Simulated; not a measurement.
# Ge2As: candidate structures

2 trial structures of Ge2As are relaxed, then compared.

Program: an electronic-structure code. Level of theory: DFT PBE, scalar-relativistic, plane waves, PAW. These are calculated values, not measurements.

1 further run of the same task is left out (it didn't finish).

### 1 The system as given

It takes space group P6_3/mmc (No. 194, hexagonal). Conventional cell: a = 4.381 Å, b = 4.381 Å, c = 7.043 Å, α = 90.00°, β = 90.00°, γ = 120.00°. Around Ge (site symmetry 3m) lie 4 Ge at 2.63 to 2.82 Å and 6 As at 2.90 to 3.30 Å. As (site symmetry -6m2) has 12 Ge at 2.90 to 3.30 Å as nearest neighbours.

As a file:

```
CELL_PARAMETERS angstrom
4.38092 0.00000 0.00000
-2.19046 3.79399 0.00000
0.00000 0.00000 7.04297
ATOMIC_POSITIONS crystal
Ge 0.33333 0.66667 0.45000
Ge 0.66667 0.33333 0.95000
Ge 0.33333 0.66667 0.05000
Ge 0.66667 0.33333 0.55000
As 0.00000 0.00000 0.25000
As 0.00000 0.00000 0.75000
```

This is candidate A: MgGa2 type (P6_3/mmc, No. 194).

### 2 A first look at the start (candidate A)

input.yaml

```yaml
crystal:
  lattice:
    - [4.3809232393, 0.0, 0.0]
    - [-2.1904616197, 3.7939908173, 0.0]
    - [0.0, 0.0, 7.0429659129]
  atoms:
    - { symbol: Ge, position: [0.3333333333, 0.6666666667, 0.45] }
    - { symbol: Ge, position: [0.6666666667, 0.3333333333, 0.95] }
    - { symbol: Ge, position: [0.3333333333, 0.6666666667, 0.05] }
    - { symbol: Ge, position: [0.6666666667, 0.3333333333, 0.55] }
    - { symbol: As, position: [0.0, 0.0, 0.25] }
    - { symbol: As, position: [0.0, 0.0, 0.75] }
basis:
  ecutwfc: 420
kpoints:
  mp_grid: { grid: [6, 6, 4] }
hamiltonian:
  xc: pbe
scf:
  occupations: { method: gaussian, width: 0.1 }
  lower_state_search: "off"
output:
  forces: true
  stress: true
  eigenvalues: true
```

Started as:

```sh
$ dft run input.yaml --threads 1 --pin off --max-ram 2560MiB --backend cpu --events-out ev --progress --plain --runs-dir out
```

Standard output, shortened:

```text
[...]
SCF converged after 7 iterations
Free energy (F): -26889.931448 eV
[...]
E sigma→0 (E₀):  -26889.925914 eV
Entropy (-TS):   -0.011068 eV (-1.845 meV/atom)
Fermi energy:    10.842689 eV
[...]
--- Forces (eV/Å), atoms counted from 1 ---
  atom   1  Ge     0.00000000    -0.00000000    -0.35697133
  atom   2  Ge    -0.00000000     0.00000000    -0.35697133
  atom   3  Ge     0.00000000    -0.00000000     0.35697133
  atom   4  Ge    -0.00000000     0.00000000     0.35697133
  atom   5  As     0.00000000     0.00000000     0.00000000
  atom   6  As    -0.00000000    -0.00000000     0.00000000
[...]
--- Stress (GPa, compression-positive) ---
        3.017596       0.000000       0.000000
        0.000000       3.017596       0.000000
        0.000000       0.000000       3.207294
  P = ⅓ Tr σ = 3.0808 GPa (30.808 kbar)
--- Band table (eV; the first three rows and the last of 21) ---
[...]
```

Run time: 6.7 s. Hardware: 1 thread of Intel Xeon Platinum 8488C (Sapphire Rapids), shared host; peak memory 0.46 GiB.

The probe gives pressure 3.1 GPa, largest force 0.36 eV/Å, gap on this mesh none (metal). The gap decides the next run's mesh: 12×12×6 points.

(Continued in part 2 of 4.)
